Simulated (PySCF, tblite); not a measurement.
**C4H10ClGeN: geometry, infrared bands and NMR shifts**

What infrared bands and NMR shifts should C4H10ClGeN (`C=[CH][Ge@H]([Cl])[N](C)C`) show?

Programs: tblite 0.8.0 and PySCF 2.14.0, with density-fitted response routines of our own. Each step states its level of theory. These are calculated values for one molecule in the gas phase, unless marked as measured. Atoms count from 0, in the outputs and in this text.

## Step 1: Starting geometry

17 atoms, charge 0, multiplicity 1; geometry from: force field or distance geometry start.

Bonds of the start (Å): C0–C1 1.33, C1–Ge2 1.90, Ge2–Cl3 2.16, Ge2–N4 1.83, N4–C5 1.43, N4–C6 1.41, C0–H7 1.09, C0–H8 1.07, C1–H9 1.10, Ge2–H10 1.57, C5–H11 1.10, C5–H12 1.08, C5–H13 1.13, C6–H14 1.13, C6–H15 1.08, C6–H16 1.12.

## Step 2: Geometry optimisation with GFN2-xTB

Job settings and geometry (Å):

```
{"job": {"kind": "relax", "xc": "GFN2-xTB", "basis": "xTB"}, "charge": 0, "multiplicity": 1}
C      2.939800     0.395000     0.559500
C      1.975500    -0.430800     0.946400
Ge     0.526900    -0.835400    -0.218300
Cl     1.028600    -0.453600    -2.286300
N     -1.016200    -0.043100     0.371000
C     -2.249000    -0.731100     0.145000
C     -1.056000     1.361500     0.439900
H      3.785100     0.654600     1.202300
H      2.912000     0.859500    -0.409500
H      1.987800    -0.913400     1.939000
H      0.304100    -2.383900    -0.092200
H     -3.082400    -0.011100     0.128100
H     -2.258800    -1.409100    -0.698500
H     -2.433300    -1.363700     1.059200
H     -0.636100     1.686000     1.436100
H     -0.612800     1.917000    -0.376600
H     -2.122200     1.713700     0.494500
```

Started as:

```sh
$ OMP_NUM_THREADS=1 python probes_run.py task.json out
```

One launch serves the whole session: the jobs run in the order shown.

What it wrote:

```text
step      E/eV     max force
  0    -627.11358    2.686
  1    -627.29003    0.788
  2    -627.32238    0.440
  3    -627.34787    0.397
  4    -627.36452    0.435
  5    -627.37597    0.337
  6    -627.38329    0.196
  7    -627.38957    0.169
  8    -627.39733    0.300
  9    -627.40428    0.310
 10    -627.40992    0.212
 11    -627.41331    0.128
 12    -627.41498    0.118
 13    -627.41632    0.141
 14    -627.41761    0.108
 15    -627.41862    0.065
 16    -627.41936    0.064
 17    -627.41992    0.055
 18    -627.42044    0.050
 19    -627.42101    0.056
 20    -627.42167    0.073
 21    -627.42259    0.083
 22    -627.42399    0.096
 23    -627.42599    0.116
 24    -627.42850    0.115
 25    -627.43133    0.151
 26    -627.43438    0.179
 27    -627.43844    0.168
 28    -627.44435    0.188
 29    -627.45054    0.235
 30    -627.45522    0.191
 31    -627.46030    0.320
 32    -627.46681    0.163
 33    -627.47350    0.132
 34    -627.47804    0.169
 35    -627.48241    0.169
 36    -627.48652    0.161
 37    -627.49110    0.153
 38    -627.49431    0.128
 39    -627.49695    0.135
 40    -627.49916    0.128
 41    -627.50433    0.130
 42    -627.50728    0.137
 43    -627.51117    0.114
 44    -627.51341    0.099
 45    -627.51567    0.118
 46    -627.51823    0.137
 47    -627.52149    0.118
 48    -627.52445    0.116
 49    -627.52679    0.137
 50    -627.52897    0.126
 51    -627.53122    0.102
 52    -627.53363    0.121
 53    -627.53536    0.092
 54    -627.53706    0.106
 55    -627.53881    0.102
 56    -627.54094    0.127
 57    -627.54336    0.147
 58    -627.54592    0.112
 59    -627.54854    0.130
 60    -627.55168    0.145
 61    -627.55608    0.187
 62    -627.56193    0.217
 63    -627.56735    0.212
 64    -627.56797    0.389
 65    -627.57703    0.226
 66    -627.58117    0.166
 67    -627.58625    0.176
 68    -627.58938    0.119
 69    -627.59106    0.100
 70    -627.59206    0.064
 71    -627.59294    0.057
 72    -627.59449    0.075
 73    -627.59553    0.075
 74    -627.59651    0.057
 75    -627.59726    0.051
 76    -627.59792    0.060
 77    -627.59838    0.049
 78    -627.59877    0.047
 79    -627.59910    0.049
 80    -627.59952    0.059
 81    -627.60012    0.060
 82    -627.60082    0.050
 83    -627.60131    0.039
 84    -627.60157    0.033
 85    -627.60177    0.032
 86    -627.60204    0.040
 87    -627.60236    0.042
 88    -627.60263    0.035
 89    -627.60278    0.028
 90    -627.60289    0.028
 91    -627.60304    0.035
 92    -627.60323    0.033
 93    -627.60341    0.036
 94    -627.60354    0.033
 95    -627.60362    0.023
 96    -627.60371    0.025
 97    -627.60380    0.021
 98    -627.60387    0.019
 99    -627.60392    0.018
100    -627.60398    0.021
101    -627.60406    0.023
102    -627.60416    0.019
103    -627.60423    0.018
104    -627.60429    0.016
105    -627.60435    0.018
106    -627.60443    0.017
107    -627.60452    0.016
108    -627.60458    0.016
109    -627.60463    0.019
110    -627.60468    0.021
111    -627.60475    0.025
112    -627.60488    0.031
113    -627.60508    0.041
114    -627.60531    0.043
115    -627.60546    0.027
116    -627.60551    0.019
117    -627.60555    0.021
118    -627.60559    0.022
119    -627.60567    0.031
120    -627.60579    0.031
121    -627.60593    0.025
122    -627.60606    0.027
123    -627.60622    0.031
124    -627.60642    0.046
125    -627.60669    0.047
126    -627.60693    0.026
127    -627.60707    0.027
128    -627.60715    0.024
129    -627.60727    0.027
130    -627.60742    0.031
131    -627.60761    0.035
132    -627.60784    0.040
133    -627.60816    0.046
134    -627.60873    0.070
135    -627.60953    0.092
136    -627.61057    0.091
137    -627.61120    0.071
138    -627.61178    0.069
139    -627.61214    0.031
140    -627.61224    0.022
141    -627.61236    0.024
142    -627.61248    0.023
143    -627.61259    0.020
144    -627.61273    0.025
145    -627.61289    0.037
146    -627.61307    0.034
147    -627.61327    0.032
148    -627.61345    0.029
149    -627.61363    0.031
150    -627.61387    0.046
151    -627.61431    0.062
152    -627.61499    0.073
153    -627.61577    0.077
154    -627.61599    0.170
155    -627.61695    0.084
156    -627.61765    0.051
157    -627.61837    0.041
158    -627.61925    0.039
159    -627.61956    0.038
160    -627.61972    0.029
161    -627.61983    0.022
162    -627.61993    0.018
163    -627.61999    0.018
164    -627.62001    0.013
165    -627.62003    0.007
```

Step by step: (not every step is listed)

```
step  energy from step 0 (eV)  largest force (eV/Å)
   0                   0.0000                2.6856
   1                  -0.1765                0.7879
   2                  -0.2088                0.4401
   3                  -0.2343                0.3969
   4                  -0.2509                0.4346
   5                  -0.2624                0.3373
   6                  -0.2697                0.1964
   7                  -0.2760                0.1687
   8                  -0.2838                0.2997
  23                  -0.3124                0.1165
  38                  -0.3807                0.1277
  53                  -0.4218                0.0915
  68                  -0.4758                0.1186
  83                  -0.4877                0.0394
  98                  -0.4903                0.0191
 113                  -0.4915                0.0414
 128                  -0.4936                0.0244
 143                  -0.4990                0.0201
 158                  -0.5057                0.0392
 160                  -0.5061                0.0292
 161                  -0.5063                0.0220
 162                  -0.5063                0.0177
 163                  -0.5064                0.0180
 164                  -0.5064                0.0130
 165                  -0.5065                0.0068
```

Distances of close pairs at the start and the end, largest changes first:

```
   bond  before (Å)  after (Å)  change (Å)
 C1–Ge2       1.902      1.981      +0.078
Ge2–Cl3       2.162      2.106      -0.056
Ge2–H10       1.570      1.523      -0.047
  N4–C6       1.407      1.447      +0.040
 C6–H16       1.124      1.093      -0.031
 C6–H14       1.129      1.098      -0.031
 C5–H13       1.127      1.098      -0.029
  C1–H9       1.104      1.082      -0.022
```

The final coordinates are the input of the step that follows.

## Step 3: Harmonic vibrations with GFN2-xTB

Job settings and geometry (Å):

```
{"job": {"kind": "ir", "xc": "GFN2-xTB", "basis": "xTB"}, "charge": 0, "multiplicity": 1}
C      2.993141     0.210751     0.750413
C      1.929939    -0.567547     0.853240
Ge     0.519429    -0.709281    -0.530037
Cl     1.165204     0.331228    -2.243195
N     -1.137617    -0.002977    -0.141753
C     -2.097031    -0.793049     0.597201
C     -1.267211     1.409981     0.140731
H      3.733911     0.286540     1.532947
H      3.173295     0.798778    -0.136430
H      1.771243    -1.148407     1.752039
H      0.198998    -2.151847    -0.897846
H     -3.108895    -0.493428     0.311366
H     -1.963909    -1.846056     0.352118
H     -1.998700    -0.667692     1.683155
H     -1.115302     1.642239     1.203135
H     -0.535743     1.964038    -0.445943
H     -2.267749     1.748759    -0.141590
```

What it wrote:

```text
mode    cm-1     km/mol
  1      36.8      0.13
  2      46.6      0.01
  3      94.2      0.35
  4     114.3      2.10
  5     125.9      3.32
  6     186.8     10.42
  7     224.7      0.36
  8     265.0      1.31
  9     275.9     10.34
 10     311.3      6.50
 11     325.7     14.65
 12     367.5     47.94
 13     468.9     29.46
 14     504.6     39.08
 15     524.2     31.56
 16     622.2    195.84
 17     690.2    162.10
 18     915.4     12.56
 19     973.5     83.04
 20     981.7      7.52
 21    1019.7     19.61
 22    1053.5      0.69
 23    1092.0      1.04
 24    1129.9      3.67
 25    1192.8     44.85
 26    1233.2     11.82
 27    1239.4     16.46
 28    1394.2      5.16
 29    1414.8      1.91
 30    1423.3      0.95
 31    1472.3      1.22
 32    1479.5      5.47
 33    1500.4     10.13
 34    1507.9      1.23
 35    1650.2      1.75
 36    1825.8    379.23
 37    2874.1     52.42
 38    2877.8     90.65
 39    2949.0     10.64
 40    2952.0    118.87
 41    2998.5     33.04
 42    3004.8     36.30
 43    3033.2     30.03
 44    3062.9     32.44
 45    3090.7     42.26
```

The strongest bands and the atoms that carry them (share of the mass-weighted mode):

```
cm⁻¹  km/mol                                atoms
 368    47.9                   Cl3 60 %, Ge2 33 %
 622   195.8                             H10 89 %
 690   162.1                             H10 90 %
 974    83.0  N4 23 %, C5 23 %, C6 22 %, H12 15 %
1826   379.2                             H10 98 %
2874    52.4                             H14 88 %
2878    90.7                             H13 87 %
2952   118.9                   H16 48 %, H11 41 %
```

## Step 4: NMR shieldings: PBE0/pcSseg-1

Same as in step 3 but for these lines:

```diff
@@ -1,2 +1,2 @@
-{"job": {"kind": "ir", "xc": "GFN2-xTB", "basis": "xTB"}, "charge": 0, "multiplicity": 1}
+{"job": {"kind": "nmr", "xc": "PBE0", "basis": "pcSseg-1"}, "charge": 0, "multiplicity": 1}
 C      2.993141     0.210751     0.750413
```

Level: GIAO PBE0/pcSseg-1 NMR shielding, non-relativistic, gas phase.

What it wrote:

```text
coarse grid: 64296 points
cycle   1  E = -2749.3775853012  dE = -6.145e-02  |g| = 9.751e-01  |ddm| = 3.744e+00
cycle   2  E = -2749.3208655988  dE =  5.672e-02  |g| = 1.099e+00  |ddm| = 1.282e+00
cycle   3  E = -2749.4719646157  dE = -1.511e-01  |g| = 1.353e-01  |ddm| = 8.225e-01
cycle   4  E = -2749.4746192866  dE = -2.655e-03  |g| = 7.295e-02  |ddm| = 1.551e-01
cycle   5  E = -2749.4757497621  dE = -1.130e-03  |g| = 1.010e-02  |ddm| = 6.556e-02
cycle   6  E = -2749.4757739662  dE = -2.420e-05  |g| = 2.804e-03  |ddm| = 1.245e-02
cycle   7  E = -2749.4757753957  dE = -1.430e-06  |g| = 1.405e-03  |ddm| = 2.900e-03
final grid: 134328 points
cycle   8  E = -2749.4758078221  dE =  8.905e-07  |g| = 2.404e-03  |ddm| = 3.973e-03
cycle   9  E = -2749.4758046273  dE =  3.195e-06  |g| = 4.269e-03  |ddm| = 5.304e-03
cycle  10  E = -2749.4758093211  dE = -4.694e-06  |g| = 1.423e-04  |ddm| = 3.345e-03
cycle  11  E = -2749.4758093261  dE = -5.007e-09  |g| = 3.354e-05  |ddm| = 1.645e-04
cycle  12  E = -2749.4758093263  dE = -1.987e-10  |g| = 6.687e-06  |ddm| = 2.870e-05
converged SCF energy = -2749.4758093263

GIAO shielding tensors (ppm)
atom      isotropic    diamagn.    paramagn.     s11        s22        s33       span
  0 C       44.346     253.682    -209.335    -81.393     43.159    171.273    252.665
  1 C       45.116     261.900    -216.784    -64.532     40.023    159.856    224.387
  2 Ge    1289.899    2757.290   -1467.391   1201.194   1297.157   1371.345    170.151
  3 Cl    1004.060    1150.508    -146.448    895.738   1037.640   1078.803    183.064
  4 N      221.588     330.282    -108.694    186.402    216.466    261.895     75.493
  5 C      143.734     244.784    -101.050    119.071    127.050    185.080     66.010
  6 C      147.007     246.614     -99.607    121.513    135.307    184.202     62.689
  7 H       25.110      28.005      -2.895     22.186     24.361     28.782      6.596
  8 H       25.350      31.843      -6.493     21.598     23.159     31.293      9.696
  9 H       25.411      32.317      -6.906     23.598     24.088     28.546      4.947
 10 H       26.155      29.523      -3.368     19.715     21.082     37.669     17.954
 11 H       28.967      28.915       0.052     24.062     26.173     36.664     12.601
 12 H       28.680      30.174      -1.494     23.783     26.992     35.264     11.480
 13 H       29.181      30.072      -0.891     23.919     27.133     36.490     12.571
 14 H       29.401      31.207      -1.805     24.443     27.350     36.411     11.969
 15 H       28.566      31.573      -3.007     22.462     29.318     33.917     11.455
 16 H       29.260      29.920      -0.661     24.783     26.172     36.824     12.041
```

Wall time 45 s (1 thread of Arm Neoverse V2, shared host); peak memory 0.85 GiB.

Shifts follow as δ = σ(reference) − σ, with reference shieldings (ppm) from runs at the same level and on the same kind of geometry: 1H TMS 31.72, 13C TMS 186.9, 15N NH3 267.7, 73Ge GeMe4 1331, 35Cl HCl 950. The references are single molecules in the gas phase, so shifts against H2O, NH3, PH3, H3PO4 or CFCl3 are not on the usual liquid scales and can be off by tens of ppm. Atoms listed in one row are averaged.

```
                       atoms                                 environment  σ (ppm)  δ (ppm)
                          C0                        terminal =CH2 carbon     44.3    142.6
                          C1                                   alkene CH     45.1    141.8
                      C5, C6                   methyl carbon bonded to N    145.4     41.6
                          H7          hydrogen on a terminal =CH2 carbon    25.11     6.61
                          H8          hydrogen on a terminal =CH2 carbon    25.35     6.37
                          H9                    hydrogen on an alkene CH    25.41     6.31
                         H10  hydrogen on a germanium bonded to C, Cl, N    26.16     5.56
H11, H12, H13, H14, H15, H16     hydrogen on a methyl carbon bonded to N    29.01     2.71
                         Ge2             germanium bonded to C, Cl, N, H     1290       41
                         Cl3                       chlorine bonded to Ge     1004      -54
                          N4                  nitrogen bonded to 2 C, Ge    221.6     46.1
```

Charges from the same density, by scheme (e):

```
 atoms  Mulliken    IAO  Hirshfeld  ESP fit
    C0     -0.12  -0.27      -0.08    -0.40
    C1     -0.52  -0.41      -0.14    -0.13
   Ge2      0.93   0.90       0.42     0.32
   Cl3     -0.33  -0.32      -0.14    -0.20
    N4     -0.85  -0.46      -0.18    -0.15
C5, C6     -0.07  -0.30      -0.08    -0.41
```

Mayer bond orders: C0–C1 1.96, C1–Ge2 0.86, Ge2–Cl3 0.97, Ge2–N4 0.88, N4–C5 0.97, N4–C6 0.95.

Orbitals, density, ELF and potential are computed afterwards from the orbital file.

Frontier orbitals at PBE0/pcSseg-1, with the share of their density that lies nearest to each atom:

```
orbital  energy (eV)                                                     lies on
   HOMO        -6.31                            N4 62 %; H13, H14 about 7 % each
   LUMO        -0.55  C0, C1 about 28 % each; H7, H8, H9 about 8 % each; Ge2 8 %
```

ELF in a plane through or near 6 of the atoms.

Ten even steps from '0' (0.00) to '9' (1.00):
```
0000000000000000000000000000
0000000000000000000000000000
0000000000000000000000000000
0000000000000000001000000000
0000000000000000167400000000
0000000112100000599710000000
0000002335520000489611000000
0000014665663110352589600000
0000135883385244544799920000
0000255385685367784899920000
0000145246542257751268400000
0000038874210026861000000000
0000028972000034328840000000
0000016630000488259995000000
0000001100000899769995000000
0000000000000698317860000000
0000000000000143001100000000
0000000000000000000000000000
0000000000000000000000000000
0000000000000000000000000000
```
The map spans 12.8 Å across and 9.3 Å up, centred on the molecule. Atoms in the plane (x, y in Å): C0 (-3.0, -0.1), C1 (-1.9, 0.7), C5 (2.1, 0.9), C6 (1.3, -1.4), H11 (3.1, 0.5), H16 (2.3, -1.8).

log10 of the density (e/Å³) in the same plane.

Values, 10 rows by 14 columns:
```
-4.0 -4.0 -4.0 -4.0 -4.0 -4.0 -4.0 -4.0 -4.0 -4.0 -4.0 -4.0 -4.0 -4.0
-4.0 -4.0 -4.0 -4.0 -4.0 -3.7 -3.6 -3.6 -3.4 -3.2 -3.6 -4.0 -4.0 -4.0
-4.0 -4.0 -4.0 -3.0 -2.4 -2.3 -2.5 -2.6 -1.9 -1.5 -2.3 -3.5 -4.0 -4.0
-4.0 -3.9 -2.7 -1.7 -1.0 -0.7 -1.4 -1.7 -0.9 -0.1 -1.1 -2.3 -3.7 -4.0
-4.0 -3.0 -1.7 -0.5  0.1  0.4 -0.5 -0.8 -0.2  1.9  0.1 -1.4 -3.1 -4.0
-4.0 -2.8 -1.4  0.1  0.2 -0.5 -0.9 -0.5  0.2 -0.6 -0.9 -1.9 -3.4 -4.0
-4.0 -3.3 -2.0 -0.5 -0.6 -1.6 -1.8 -0.6  0.9 -0.2 -1.3 -2.8 -4.0 -4.0
-4.0 -4.0 -3.1 -2.2 -2.2 -2.8 -2.0 -0.4 -0.2 -0.2 -1.2 -3.0 -4.0 -4.0
-4.0 -4.0 -4.0 -4.0 -4.0 -4.0 -2.9 -1.8 -1.9 -2.1 -2.6 -3.9 -4.0 -4.0
-4.0 -4.0 -4.0 -4.0 -4.0 -4.0 -4.0 -3.7 -3.7 -3.9 -4.0 -4.0 -4.0 -4.0
```
The map spans 12.8 Å across and 9.3 Å up, centred on the molecule. Atoms in the plane (x, y in Å): C0 (-3.0, -0.1), C1 (-1.9, 0.7), C5 (2.1, 0.9), C6 (1.3, -1.4), H11 (3.1, 0.5), H16 (2.3, -1.8).

On the surface of density 0.002 e/bohr³ the electrostatic potential runs from -1.09 V near N4 to 1.04 V near H9.

## Step 5: What came out

| quantity | value |
| --- | --- |
| strongest single infrared mode (GFN2-xTB) | 1826 cm⁻¹, 379 km/mol |
| zero-point energy (GFN2-xTB) | 80.8 kcal/mol |
| 13C shifts against TMS (PBE0/pcSseg-1, means over atoms taken as alike) | 142.6, 141.8, 41.6 ppm |
| 1H shifts against TMS (PBE0/pcSseg-1, means over atoms taken as alike) | 6.61, 6.37, 6.31, 5.56, 2.71 ppm |
| 73Ge shifts against GeMe4 (PBE0/pcSseg-1) | 41 ppm |
| 35Cl shifts against HCl (PBE0/pcSseg-1) | -54 ppm |
| 15N shifts against NH3 (PBE0/pcSseg-1) | 46.1 ppm |
| surface potential, least and greatest | -1.09 V and 1.04 V |

The optimisation took 165 steps and gained 0.506 eV; among the close pairs (by a distance rule), C1–Ge2 changed most, from 1.902 to 1.981 Å. All 45 modes are real, so the xTB geometry is a minimum. The strongest single mode, at 1826 cm⁻¹, moves mainly H10. GFN2-xTB is a fitted tight-binding method: band positions and strengths are rough. Its intensities can rank the bands wrongly. C0 (terminal =CH2 carbon) lies farthest downfield among carbon, at 142.6 ppm; the olefinic region. At PBE0/pcSseg-1: Shielding is most anisotropic at C0 (span 253 ppm, paramagnetic term -209 ppm). At PBE0/pcSseg-1, counted by nearest atom on the grid, the HOMO lies on N4 62 %; H13, H14 about 7 % each, the LUMO on C0, C1 about 28 % each; H7, H8, H9 about 8 % each. Spin-orbit coupling is left out, which matters for shieldings and couplings at and beside the heavy atoms.
